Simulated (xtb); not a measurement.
# GFN-FF (ALPB methanol) run of C2H6OSi2 (SMILES O[SiH]1C=C1[SiH3])

Aim: a structure relaxation of C2H6OSi2. The job is set up through a Python script.

Program for the calculation: xtb 6.7.1.

4 further runs of the same task are left out: 4 set aside as unsound or not needed.

### 1 The structure to begin with

The species is C2H6OSi2 (11 atoms), meant as a singlet with charge 0. As SMILES, `O[SiH]1C=C1[SiH3]`. Geometry: embedded from SMILES. This is one conformer, not always the lowest. The run starts from this shape.

Bond lengths: O1–Si2 1.643 Å, Si2–C3 1.773 Å, Si2–C4 1.735 Å, C3–C4 1.305 Å, C4–Si5 1.708 Å, O1–H6 0.970 Å, Si2–H7 1.478 Å, C3–H8 1.067 Å, Si5–H9 1.484 Å, Si5–H10 1.484 Å, Si5–H11 1.484 Å. Some angles: O1–Si2–C3 111.9°, O1–Si2–C4 119.5°, C3–Si2–C4 43.7°, Si2–C3–C4 66.6°, Si2–C4–C3 69.7°, Si2–C4–Si5 141.5°, C3–C4–Si5 148.7°, O1–Si2–H7 116.7°, C3–Si2–H7 110.0°, C4–Si2–H7 123.7°.

### 2 A geometry optimisation at GFN-FF (ALPB methanol)

Contents of embedded.xyz:

```xyz
11

O     -2.230697    1.320836   -0.025760
Si    -1.385217    0.034358    0.548407
C     -0.673577   -0.926799   -0.761030
C      0.211432   -0.277339   -0.054871
Si     1.851195    0.089385    0.250204
H     -2.029370    1.582818   -0.937479
H     -2.089153   -0.850297    1.499887
H     -0.767479   -1.611237   -1.574492
H      2.101684    0.254497    1.703383
H      2.249881    1.358396   -0.407289
H      2.761301   -0.974618   -0.240959
```

Contents of calc.py:

```python
from pathlib import Path
import subprocess as sp
from rdkit import Chem
from rdkit.Chem import AllChem

smiles = "O[SiH]1C=C1[SiH3]"
m = Chem.AddHs(Chem.MolFromSmiles(smiles))
params = AllChem.ETKDGv3()
params.randomSeed = 782
AllChem.EmbedMolecule(m, params)
AllChem.MMFFOptimizeMolecule(m)
Path("embedded.xyz").write_text(Chem.MolToXYZBlock(m))

cmd = ["xtb", "embedded.xyz", "--alpb", "methanol", "--wbo", "--dipole", "--opt", "sloppy", "--gfnff"]
with open("xtb.out", "w") as log:
    sp.run(cmd, stdout=log, stderr=sp.DEVNULL)
print(open("xtb.out").read())
```

Started as:

```sh
python calc.py
```

Log:

```text
* xtb version 6.7.1
[...]
      * Solvation model:               ALPB
        Solvent                        methanol
[...]
        Solvent mass                       3.2040E+01 g/mol
[...]
   *** GEOMETRY OPTIMIZATION CONVERGED AFTER 19 ITERATIONS ***
[...]
         ::                     SUMMARY                     ::
         :::::::::::::::::::::::::::::::::::::::::::::::::::::
         :: total energy              -1.575836191634 Eh    ::
         :: total w/o Gsolv           -1.567793300591 Eh    ::
         :: total w/o Gsasa/hb        -1.570817470515 Eh    ::
         :: gradient norm              0.004906869878 Eh/a0 ::
         ::.................................................::
         :: bond energy               -1.622997660067 Eh    ::
         :: angle energy               0.055817090319 Eh    ::
         :: torsion energy             0.002419710392 Eh    ::
         :: repulsion energy           0.070388132096 Eh    ::
         :: electrostat energy        -0.067875530454 Eh    ::
         :: dispersion energy         -0.005604668290 Eh    ::
         :: HB energy                 -0.000000706815 Eh    ::
         :: XB energy                  0.000000000000 Eh    ::
         :: bonded atm energy          0.000060332228 Eh    ::
         :: external energy            0.000000000000 Eh    ::
[...]
molecular dipole:
                 x           y           z       tot (Debye)
 q only:        1.057      -0.189       0.009       2.730
           -------------------------------------------------
          |                Geometry Summary                 |
[...]
          | TOTAL ENERGY               -1.575836191634 Eh   |
          | GRADIENT NORM               0.004906869878 Eh/α |
           -------------------------------------------------
########################################################################
[WARNING] Runtime exception occurred
-1- gfnff_setup: Could not read topology file.
########################################################################
[...]
```

It also wrote xtbopt.xyz:

```text
11
 energy: -1.575836191634 gnorm: 0.004906869878 xtb: 6.7.1
O           -2.52529281377369        1.16022120219054       -0.22247506229195
Si          -1.57986792916509        0.17430023462084        0.75539415902536
C           -0.64549337853583       -0.84297491350017       -0.48691255723954
C            0.17553077869797       -0.13394633575253        0.21886053939415
Si           2.00833336289849        0.07800977649883        0.21812185656300
H           -2.07489233742395        1.65244450348603       -0.93335976380451
H           -2.45876488088277       -0.95992587067917        1.04895004243227
H           -0.44614654146200       -1.54916537991414       -1.26936771146171
H            2.49997075151238        0.21358046502105        1.59560134083380
H            2.38158345705120        1.28813388420768       -0.52412965842519
H            2.66503953108338       -1.08067756618070       -0.40068218502634
```

Wall time 0.24 s (1 thread of AMD EPYC 9R45 (Zen 5), shared host).

Steps, from the record of the run:

| step | energy from the first frame kept (eV) |
| --- | --- |
| 0 | 0.0000 |
| 1 | -0.2528 |
| 2 | -0.4382 |
| 3 | -0.4555 |
| 4 | -0.4670 |
| 5 | -0.4834 |
| 6 | -0.4994 |
| 7 | -0.5138 |
| 8 | -0.5299 |
| 9 | -0.5496 |
| 10 | -0.5670 |
| 11 | -0.5902 |
| 12 | -0.6065 |
| 13 | -0.6200 |
| 14 | -0.6277 |
| 15 | -0.6408 |
| 16 | -0.6557 |
| 17 | -0.6571 |
| 18 | -0.6586 |

After the run. Bond lengths: O1–Si2 1.680 Å, Si2–C3 1.858 Å, Si2–C4 1.861 Å, C3–C4 1.294 Å, C4–Si5 1.845 Å, O1–H6 0.975 Å, Si2–H7 1.465 Å, C3–H8 1.073 Å, Si5–H9 1.469 Å, Si5–H10 1.468 Å, Si5–H11 1.469 Å. Some angles: O1–Si2–C3 102.4°, O1–Si2–C4 117.4°, C3–Si2–C4 40.7°, Si2–C3–C4 69.8°, Si2–C4–C3 69.5°, Si2–C4–Si5 156.6°, C3–C4–Si5 133.9°, O1–Si2–H7 103.5°, C3–Si2–H7 90.7°, C4–Si2–H7 119.7°.

### 3 What came out

Level: GFN-FF (ALPB methanol).

```
                           quantity          value
     steric energy (arbitrary zero)    -1.57584 Eh
dipole moment (from atomic charges)         2.73 D
                  dispersion energy  -14.72 kJ/mol
         solvent term in the energy   -21.1 kJ/mol
```

What this shows: At the final geometry: Bond lengths: O1–Si2 1.680 Å, Si2–C3 1.858 Å, Si2–C4 1.861 Å, C3–C4 1.294 Å, C4–Si5 1.845 Å, O1–H6 0.975 Å, Si2–H7 1.465 Å, C3–H8 1.073 Å, Si5–H9 1.469 Å, Si5–H10 1.468 Å, Si5–H11 1.469 Å. Some angles: O1–Si2–C3 102.4°, O1–Si2–C4 117.4°, C3–Si2–C4 40.7°, Si2–C3–C4 69.8°, Si2–C4–C3 69.5°, Si2–C4–Si5 156.6°, C3–C4–Si5 133.9°, O1–Si2–H7 103.5°, C3–Si2–H7 90.7°, C4–Si2–H7 119.7°. The optimisation took 19 steps and changed the energy by -0.659 eV.
